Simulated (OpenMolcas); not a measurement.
# Pd⁴⁺ among point charges: CASSCF and CASPT2 levels and susceptibility

How does a field of 4 point charges split the states of Pd⁴⁺, and what χT follows?

Method: state-averaged CASSCF and CASPT2, spin-orbit coupling by RASSI with atomic mean-field integrals. Code: OpenMolcas 26.06.

## 1. Starting point

```
Species                           : Pd⁴⁺ (palladium, Z = 46, 42 electrons)
Basis                             : ANO-RCC-VDZP [6s5p3d1f], 43 functions
Scalar Hamiltonian                : DKH2, point nucleus
Inactive shells                   : 1s 2s 2p 3s 3p 3d 4s 4p
Active space                      : 6 electrons in 5 orbitals (4d)
Some configurations of this space : 4d⁶
Orbitals                          : optimised for each spin and parity, averaged over all roots
```

The outer shells:

4d6
```
4d [↑↓][↑ ][↑ ][↑ ][↑ ]
```

The ion sits among 4 point charges of -1.5 e arranged as a tetrahedron (Td), 2.04 Å from the ion.

Each step is its own input file, run in one work folder so that later steps find the files of earlier ones. Labels, J, g values, rates, χT and fits are worked out afterwards by a script from the matrices that RASSI stores.

## 2. Basis and integrals

a.inp reads:

```
&GATEWAY
Coord
1

Pd 0.0 0.0 0.0
Basis=ANO-RCC-VDZP
Group=NoSym
NoMove
AngMom=0.0 0.0 0.0
AMFI
XField
4 Angstrom 0
1.177795 1.177795 1.177795 -1.500000
1.177795 -1.177795 -1.177795 -1.500000
-1.177795 1.177795 -1.177795 -1.500000
-1.177795 -1.177795 1.177795 -1.500000
&SEWARD
```

Standard output:

```text
Basis set label: PD.ANO-RCC...6S5P3D1F.

      Electronic valence basis set:
      ------------------
      Associated Effective Charge  46.000000 au
      Associated Actual Charge     46.000000 au
      Nuclear Model: Point charge

      Shell  nPrim  nBasis  Cartesian Spherical Contaminant
         s      21       6        X
         p      18       5        X
         d      13       3                 X
         f       6       1                 X
                  Relativistic Douglas-Kroll-Hess integrals:
                    - DKH order of Hamiltonian: 2
                    - DKH order of Properties : 0
                  Atomic mean-field integrals
```

## 3. Reference wave functions, quintets, 5 roots

a.inp reads:

```
&RASSCF
FileOrb=start.orb
Symmetry=1
Spin=5
nActEl=6 0 0
Inactive=18
Ras2=5
CIRoot=5 5 1
SDav=5
CIMx=300
Iter=120 100
PrWF=0.3
OrbListing=Nothing
MaxOrb=0
>>> COPY $Project.JobIph JOB001
```

start.orb holds the contracted functions of the basis, ordered by shell, or the orbitals of the step before.

Standard output (excerpt; [...] marks lines left out):

```text
[...]
      Number of active orbitals                  5
[...]
      Spin quantum number                      2.0
[...]
      Active orbitals                            5
[...]
      Number of CSFs                             5
      Number of root(s) required                 5
[...]
      Convergence after  7 iterations
[...]
      Natural orbitals and occupation numbers for root  1
      sym 1:   1.000000   1.000000   1.000000   1.000000   2.000000
      Natural orbitals and occupation numbers for root  2
      sym 1:   1.000000   1.000000   2.000000   1.000000   1.000000
      Natural orbitals and occupation numbers for root  3
      sym 1:   1.000000   2.000000   1.000000   1.000000   1.000000
::    RASSCF root number  1 Total energy:  -5044.39872963
::    RASSCF root number  2 Total energy:  -5044.39872963
::    RASSCF root number  3 Total energy:  -5044.39075696
::    RASSCF root number  4 Total energy:  -5044.39075696
::    RASSCF root number  5 Total energy:  -5044.39075696
```

## 4. Reference wave functions, triplets, 45 roots

a.inp reads:

```
&RASSCF
FileOrb=start.orb
Symmetry=1
Spin=3
nActEl=6 0 0
Inactive=18
Ras2=5
CIRoot=45 45 1
SDav=45
CIMx=300
Iter=120 100
PrWF=0.3
OrbListing=Nothing
MaxOrb=0
>>> COPY $Project.JobIph JOB002
```

Standard output (excerpt; [...] marks lines left out):

```text
[...]
      Number of active orbitals                  5
[...]
      Spin quantum number                      1.0
[...]
      Active orbitals                            5
[...]
      Number of CSFs                            45
      Number of root(s) required                45
[...]
      Convergence after  7 iterations
[...]
      Natural orbitals and occupation numbers for root  1
      sym 1:   0.573937   1.008671   1.734286   1.004797   1.678309
      Natural orbitals and occupation numbers for root  2
      sym 1:   1.008563   0.573946   1.734522   1.004908   1.678060
      Natural orbitals and occupation numbers for root  3
      sym 1:   0.575005   1.005168   1.759775   1.009527   1.650525
::    RASSCF root number  1 Total energy:  -5044.30408303
::    RASSCF root number  2 Total energy:  -5044.30408303
::    RASSCF root number  3 Total energy:  -5044.30408303
[...]
::    RASSCF root number 27 Total energy:  -5044.27488943
::    RASSCF root number 28 Total energy:  -5044.26987363
::    RASSCF root number 29 Total energy:  -5044.26987363
::    RASSCF root number 30 Total energy:  -5044.26987363
```

## 5. Reference wave functions, singlets, 50 roots

a.inp reads:

```
&RASSCF
FileOrb=start.orb
Symmetry=1
Spin=1
nActEl=6 0 0
Inactive=18
Ras2=5
CIRoot=50 50 1
SDav=50
CIMx=300
Iter=120 100
PrWF=0.3
OrbListing=Nothing
MaxOrb=0
>>> COPY $Project.JobIph JOB003
```

Standard output (excerpt; [...] marks lines left out):

```text
[...]
      Number of active orbitals                  5
[...]
      Spin quantum number                      0.0
[...]
      Active orbitals                            5
[...]
      Number of CSFs                            50
      Number of root(s) required                50
[...]
      Convergence after  7 iterations
[...]
      Natural orbitals and occupation numbers for root  1
      sym 1:   0.722670   1.128939   1.607764   0.812758   1.727869
      Natural orbitals and occupation numbers for root  2
      sym 1:   0.647306   0.963487   1.727869   1.053574   1.607764
      Natural orbitals and occupation numbers for root  3
      sym 1:   0.983540   0.650188   1.953611   1.019378   1.393283
::    RASSCF root number  1 Total energy:  -5044.25646058
::    RASSCF root number  2 Total energy:  -5044.25646058
::    RASSCF root number  3 Total energy:  -5044.25596262
[...]
::    RASSCF root number 27 Total energy:  -5044.20322350
::    RASSCF root number 28 Total energy:  -5044.20322350
::    RASSCF root number 29 Total energy:  -5044.17998875
::    RASSCF root number 30 Total energy:  -5044.17998875
```

## 6. RASSI: spin-orbit coupling between the states

a.inp reads:

```
&RASSI
NrOfJobIphs=3 5 45 50
1 2 3 4 5
1 2 3 4 5 6 7 8 9 10 11 12 13 14 15 16 17 18 19 20 21 22 23 24 25 26 27
28 29 30 31 32 33 34 35 36 37 38 39 40 41 42 43 44 45
1 2 3 4 5 6 7 8 9 10 11 12 13 14 15 16 17 18 19 20 21 22 23 24 25 26 27
28 29 30 31 32 33 34 35 36 37 38 39 40 41 42 43 44 45 46 47 48 49 50
IphNames
JOB001
JOB002
JOB003
EJob
SpinOrbit
DIPRint=1.0
SOCoupling=1000.0
Subsets=2
Property=9
'ANGMOM' 1 'ANGMOM' 2 'ANGMOM' 3 'MLTPL  1' 1 'MLTPL  1' 2 'MLTPL  1' 3
'AMFI' 1 'AMFI' 2 'AMFI' 3
SOProperty=3
'ANGMOM' 1 'ANGMOM' 2 'ANGMOM' 3
```

Standard output (excerpt; [...] marks lines left out):

```text
SPIN-FREE ENERGIES:
  (Shifted by EMIN (a.u.) =      -5044.3987296327)
 SF State       Relative EMIN(au)   Rel lowest level(eV)    D:o, cm**(-1)      L_eff
     1             0.0000000000        0.0000000000              0.0000         2.0
     2             0.0000000000        0.0000000000              0.0000         2.0
     3             0.0079726709        0.2169474270           1749.7990         2.0
     4             0.0079726709        0.2169474270           1749.7990         2.0
     5             0.0079726709        0.2169474270           1749.7990         2.0
     6             0.0946466034        2.5754652819          20772.5284         4.8
     7             0.0946466034        2.5754652819          20772.5284         4.8
     8             0.0946466034        2.5754652819          20772.5284         4.8
     9             0.0973490427        2.6490024017          21365.6453         5.0
    10             0.0973490427        2.6490024017          21365.6453         5.0
[...]
Eigenvalues of complex Hamiltonian:
   -----------------------------------
  (Shifted by EMIN (a.u.) =      -5044.3987296327)
 SO State       Relative EMIN(au)   Rel lowest level(eV)    D:o, cm**(-1)     J-value
     1            -0.0086699945        0.0000000000              0.0000         3.1
     2            -0.0081473151        0.0142228308            114.7149         1.6
     3            -0.0081473151        0.0142228308            114.7149         3.7
     4            -0.0081473151        0.0142228308            114.7149         3.7
     5            -0.0077018846        0.0263436122            212.4756         3.2
     6            -0.0077018846        0.0263436122            212.4756         3.0
     7            -0.0063184519        0.0639887338            516.1039         2.9
     8            -0.0063184519        0.0639887338            516.1039         3.4
     9            -0.0063184519        0.0639887338            516.1039         2.9
    10            -0.0013337306        0.1996299107           1610.1238         2.4
    11             0.0026994413        0.3093781080           2495.3027         2.4
[...]
```

Time for these steps: 27 s (1 thread, shared host).

Spin-free states, with their symmetry labels:

```
state  degeneracy  E (cm-1)  free-ion L (%)
   5E           2         0         D (100)
  5T2           3      1750         D (100)
  3T1           3     20773          H (90)
   3E           2     21366          H (99)
  3T2           3     22307          H (92)
  3T1           3     22591          H (83)
  3T1           3     24254          P (53)
  3A2           1     24618         F (100)
  3T2           3     25236          F (89)
  3A1           1     26337         G (100)
  3T1           3     26501          F (70)
   3E           2     27135          G (98)
  3T1           3     27180          G (85)
  3T2           3     28281          G (96)
   1E           2     31224          I (95)
  1T2           3     31334          I (90)
  1A2           1     31929         I (100)
  1T2           3     32784          I (64)
  1A1           1     32830          I (72)
  1T1           3     32897          I (78)
  1T2           3     33807          G (54)
   3E           2     34154          D (99)
  3T2           3     34882          D (99)
   1E           2     34889          G (96)
```

With spin-orbit coupling:

| E (cm-1) | Degeneracy | Label | 2S+1 |
| --- | --- | --- | --- |
| 0.0 | 1 | A1 | 5 |
| 114.7 | 3 | T1 | 5 |
| 212.5 | 2 | E | 5 |
| 516.1 | 3 | T2 | 5 |
| 1610 | 1 | A2 | 5 |
| 2495 | 3 | T2 | 5 |
| 3182 | 3 | T1 | 5 |
| 3759 | 2 | E | 5 |
| 4295 | 3 | T2 | 5 |
| 4833 | 3 | T1 | 5 |
| 5175 | 1 | A1 | 5 |
| 21132 | 3 | T2 | 3 |
| 21344 | 1 | A1 | 3 |
| 21498 | 3 | T1 | 3 |
| 21699 | 2 | E | 3 |
| 22073 | 3 | T2 | 3 |
| 22427 | 3 | T1 | 3 |
| 22577 | 3 | T2 | 3 |
| 22605 | 2 | E | 3 |
| 22696 | 2 | E | 3 |
| 22807 | 1 | A2 | 3 |
| 23120 | 3 | T2 | 3 |
| 23198 | 3 | T1 | 3 |
| 23555 | 3 | T1 | 3 |

The table of states holds 24 of 43 computed; the rest, higher up, is left out.

Powder χT (cm³ K/mol): 0.13 at 2 K, 0.33 at 5 K, 0.67 at 10 K, 1.33 at 20 K, 3.07 at 50 K, 4.33 at 100 K, 4.73 at 150 K, 4.93 at 200 K, 5.04 at 250 K, 5.11 at 300 K.

Orbitals of the lowest block (energies include the constant potential of the surroundings):

```
shell     space  energy (hartree)  mean occupation  ⟨r²⟩ (bohr²)
   1s  inactive         -899.6413            2.000       0.00133
   2s  inactive         -134.9782            2.000        0.0224
   2p  inactive         -120.9106            6.000        0.0177
   3s  inactive          -26.1708            2.000         0.163
   3p  inactive          -21.4144            6.000         0.165
   3d  inactive          -13.8362           10.000         0.151
   4s  inactive           -4.4192            2.000          1.02
   4p  inactive           -2.9327            6.000          1.18
   4d      RAS2                              6.000          1.83
```

[end of part 1 of 2]

Of two timed runs behind this, the shorter needed 7.7 s of wall time and the longer 27 s, on one thread (processor not recorded).
